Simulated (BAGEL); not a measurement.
**C3H2F4 (2,3,3,3-tetrafluoropropene) at RI-MP2/def2-SVP (density fitting with cc-pvqz-jkfit)**

Aim: the energy change on altering one bond length of C3H2F4 (2,3,3,3-tetrafluoropropene) at RI-MP2/def2-SVP (density fitting with cc-pvqz-jkfit), from 2 runs. 

The calculation is run with BAGEL 1.2.2.

## (1) The system as given

The species is C3H2F4 (9 atoms), meant as a singlet with charge 0. As SMILES, `C=C(F)C(F)(F)F`. The shape is that of a PBE0-D4/def2-TZVP optimisation.

Bond lengths: C1–C2 1.315 Å, C2–F3 1.331 Å, C2–C4 1.505 Å, C4–F5 1.335 Å, C4–F6 1.332 Å, C4–F7 1.335 Å, C1–H8 1.082 Å, C1–H9 1.079 Å. Some angles: C1–C2–F3 123.0°, C1–C2–C4 125.9°, F3–C2–C4 111.1°, C2–C4–F5 110.9°, C2–C4–F6 111.2°, C2–C4–F7 110.9°, F5–C4–F6 108.1°, F5–C4–F7 107.4°, F6–C4–F7 108.1°, C2–C1–H8 120.5°.

## (2) The energy at RI-MP2/def2-SVP (density fitting with cc-pvqz-jkfit)

File mp2.json:

```json
{ "bagel" : [

{
  "title" : "molecule",
  "basis" : "svp",
  "df_basis" : "cc-pvqz-jkfit",
  "angstrom" : true,
  "geometry" : [
    { "atom" : "C", "xyz" : [       0.141300,      -0.942200,       1.073600 ] },
    { "atom" : "C", "xyz" : [      -0.034700,      -0.525700,      -0.161700 ] },
    { "atom" : "F", "xyz" : [      -0.225800,      -1.353100,      -1.186000 ] },
    { "atom" : "C", "xyz" : [      -0.050500,       0.909300,      -0.615200 ] },
    { "atom" : "F", "xyz" : [      -1.218900,       1.216800,      -1.184200 ] },
    { "atom" : "F", "xyz" : [       0.143300,       1.739700,       0.407600 ] },
    { "atom" : "F", "xyz" : [       0.905600,       1.134000,      -1.519800 ] },
    { "atom" : "H", "xyz" : [       0.136100,      -1.999400,       1.302000 ] },
    { "atom" : "H", "xyz" : [       0.292200,      -0.225700,       1.866800 ] }
  ]
},

{
  "title" : "hf",
  "charge" : 0
},

{
  "title" : "mp2",
  "charge" : 0,
  "ncore" : 7
}

]}
```

Run with:

```console
$ BAGEL_NUM_THREADS=1 BAGEL mp2.json > mp2.out
```

Standard output:

```text
* using 1 threads per process

  ===============================================================
  ===============================================================

  *** Geometry ***

  { "atom" : "C", "xyz" : [      0.267018,     -1.780500,      2.028810 ] },
  { "atom" : "C", "xyz" : [     -0.065573,     -0.993429,     -0.305569 ] },
  { "atom" : "F", "xyz" : [     -0.426700,     -2.556988,     -2.241215 ] },
  { "atom" : "C", "xyz" : [     -0.095431,      1.718328,     -1.162560 ] },
  { "atom" : "F", "xyz" : [     -2.303387,      2.299419,     -2.237814 ] },
  { "atom" : "F", "xyz" : [      0.270798,      3.287557,      0.770252 ] },
  { "atom" : "F", "xyz" : [      1.711336,      2.142949,     -2.872006 ] },
  { "atom" : "H", "xyz" : [      0.257192,     -3.778318,      2.460423 ] },
  { "atom" : "H", "xyz" : [      0.552178,     -0.426511,      3.527741 ] },

  Number of auxiliary basis functions:      844

  Since a DF basis is specified, we compute 2- and 3-index integrals:
    o Being stored without compression. Storage requirement is 0.079 GB

  Number of basis functions:      108
  Number of electrons      :       56

    * METHOD: MOLECULE                             1.30

  *** RHF ***

  === Nuclear Repulsion ===
   334.1960363096

      * DIIS with orbital gradients will be used.

  === RHF iteration (svp) ===
      0       -511.76293081          0.01963710           0.39
      1       -511.97696895          0.01307813           0.31
      2       -512.09147480          0.00135292           0.30
      3       -512.09383702          0.00037224           0.29
      4       -512.09399164          0.00009784           0.32
      5       -512.09401255          0.00004387           0.28
      6       -512.09401554          0.00001598           0.27
      7       -512.09401607          0.00000460           0.27
      8       -512.09401611          0.00000164           0.27
      9       -512.09401611          0.00000076           0.30
     10       -512.09401611          0.00000018           0.28
     11       -512.09401611          0.00000007           0.35
     12       -512.09401611          0.00000002           0.28
     13       -512.09401611          0.00000001           0.28
    * SCF iteration converged.

    * Permanent dipole moment:
           (   -0.123809,     0.432720,    -0.899565) a.u.

    * METHOD: HF                                   4.75

  *** RHF ***

  === Nuclear Repulsion ===
   334.1960363096

      * DIIS with orbital gradients will be used.

  === RHF iteration (svp) ===
      0       -512.09401611          0.00000000           0.27
    * SCF iteration converged.

    * Permanent dipole moment:
           (   -0.123809,     0.432719,    -0.899565) a.u.

  === DF-MP2 calculation ===

    * freezing 7 orbitals
    * 3-index integral transformation done
    * assembly done

      MP2 correlation energy:   -1.1168613331      0.25

      MP2 total energy:       -513.2108774479

    * METHOD: MP2                                  0.84

  ===============================================================
```

Wall time 7.8 s (1 thread of AMD EPYC 7R43 (Zen 3), shared host); peak memory 0.25 GiB.

## (3) The distorted shape

File input.json:

```json
{ "bagel" : [

{
  "title" : "molecule",
  "basis" : "svp",
  "df_basis" : "cc-pvqz-jkfit",
  "angstrom" : true,
  "geometry" : [
    { "atom" : "C", "xyz" : [    0.146039,   -1.372654,    1.209635 ] },
    { "atom" : "C", "xyz" : [   -0.029961,   -0.956154,   -0.025665 ] },
    { "atom" : "F", "xyz" : [   -0.221061,   -1.783554,   -1.049965 ] },
    { "atom" : "C", "xyz" : [   -0.050500,    0.909300,   -0.615200 ] },
    { "atom" : "F", "xyz" : [   -1.218900,    1.216800,   -1.184200 ] },
    { "atom" : "F", "xyz" : [    0.143300,    1.739700,    0.407600 ] },
    { "atom" : "F", "xyz" : [    0.905600,    1.134000,   -1.519800 ] },
    { "atom" : "H", "xyz" : [    0.140839,   -2.429854,    1.438035 ] },
    { "atom" : "H", "xyz" : [    0.296939,   -0.656154,    2.002835 ] }
  ]
},
{ "title" : "hf" },
{ "title" : "mp2", "ncore" : 7 }

]}
```

Run with:

```console
$ BAGEL_NUM_THREADS=1 BAGEL input.json > input.out
```

Standard output:

```text
* using 1 threads per process

  ===============================================================
  ===============================================================

  *** Geometry ***

  { "atom" : "C", "xyz" : [      0.275974,     -2.593940,      2.285879 ] },
  { "atom" : "C", "xyz" : [     -0.056618,     -1.806869,     -0.048500 ] },
  { "atom" : "F", "xyz" : [     -0.417745,     -3.370429,     -1.984146 ] },
  { "atom" : "C", "xyz" : [     -0.095431,      1.718328,     -1.162560 ] },
  { "atom" : "F", "xyz" : [     -2.303387,      2.299419,     -2.237814 ] },
  { "atom" : "F", "xyz" : [      0.270798,      3.287557,      0.770252 ] },
  { "atom" : "F", "xyz" : [      1.711336,      2.142949,     -2.872006 ] },
  { "atom" : "H", "xyz" : [      0.266147,     -4.591759,      2.717492 ] },
  { "atom" : "H", "xyz" : [      0.561133,     -1.239951,      3.784810 ] },

  Number of auxiliary basis functions:      844

  Since a DF basis is specified, we compute 2- and 3-index integrals:
    o Being stored without compression. Storage requirement is 0.079 GB

  Number of basis functions:      108
  Number of electrons      :       56

    * METHOD: MOLECULE                             1.42

  *** RHF ***

  === Nuclear Repulsion ===
   313.9584560333

      * DIIS with orbital gradients will be used.

  === RHF iteration (svp) ===
      0       -511.66626749          0.02023537           0.36
      1       -511.88798193          0.01365415           0.29
      2       -512.01952135          0.00140190           0.28
      3       -512.02252471          0.00037684           0.29
      4       -512.02274230          0.00013644           0.35
      5       -512.02278193          0.00005628           0.30
      6       -512.02278775          0.00002266           0.30
      7       -512.02278872          0.00000600           0.31
      8       -512.02278879          0.00000195           0.28
      9       -512.02278879          0.00000091           0.27
     10       -512.02278879          0.00000025           0.28
     11       -512.02278879          0.00000009           0.33
     12       -512.02278879          0.00000003           0.29
     13       -512.02278879          0.00000001           0.33
     14       -512.02278879          0.00000000           0.30
    * SCF iteration converged.

    * Permanent dipole moment:
           (   -0.110922,     0.404214,    -0.809756) a.u.

    * METHOD: HF                                   5.11

  *** RHF ***

  === Nuclear Repulsion ===
   313.9584560333

      * DIIS with orbital gradients will be used.

  === RHF iteration (svp) ===
      0       -512.02278879          0.00000000           0.28
    * SCF iteration converged.

    * Permanent dipole moment:
           (   -0.110922,     0.404215,    -0.809756) a.u.

  === DF-MP2 calculation ===

    * freezing 7 orbitals
    * 3-index integral transformation done
    * assembly done

      MP2 correlation energy:   -1.1286243898      0.30

      MP2 total energy:       -513.1514131847

    * METHOD: MP2                                  0.91

  ===============================================================
```

It took 8.4 s on 1 thread of AMD EPYC 7R43 (Zen 3), shared host; peak memory 0.24 GiB.

## (4) What came out

At RI-MP2/def2-SVP (density fitting with cc-pvqz-jkfit), 7 core orbitals frozen:

| quantity | value |
| --- | --- |
| first shape: total energy | -513.21088 Eh |
| first shape: correlation energy (7 core orbitals frozen) | -1116.9 mEh |
| distorted shape: total energy | -513.15141 Eh |
| distorted shape: correlation energy (7 core orbitals frozen) | -1128.6 mEh |
| energy change with the C2–C4 bond stretched from 1.505 to 1.956 Å | 1.618 eV |

**Reading.** With the C2–C4 bond stretched from 1.505 to 1.956 Å the energy rises by 1.62 eV (156 kJ/mol). The first shape isn't relaxed at this level, so the change isn't measured from a minimum.
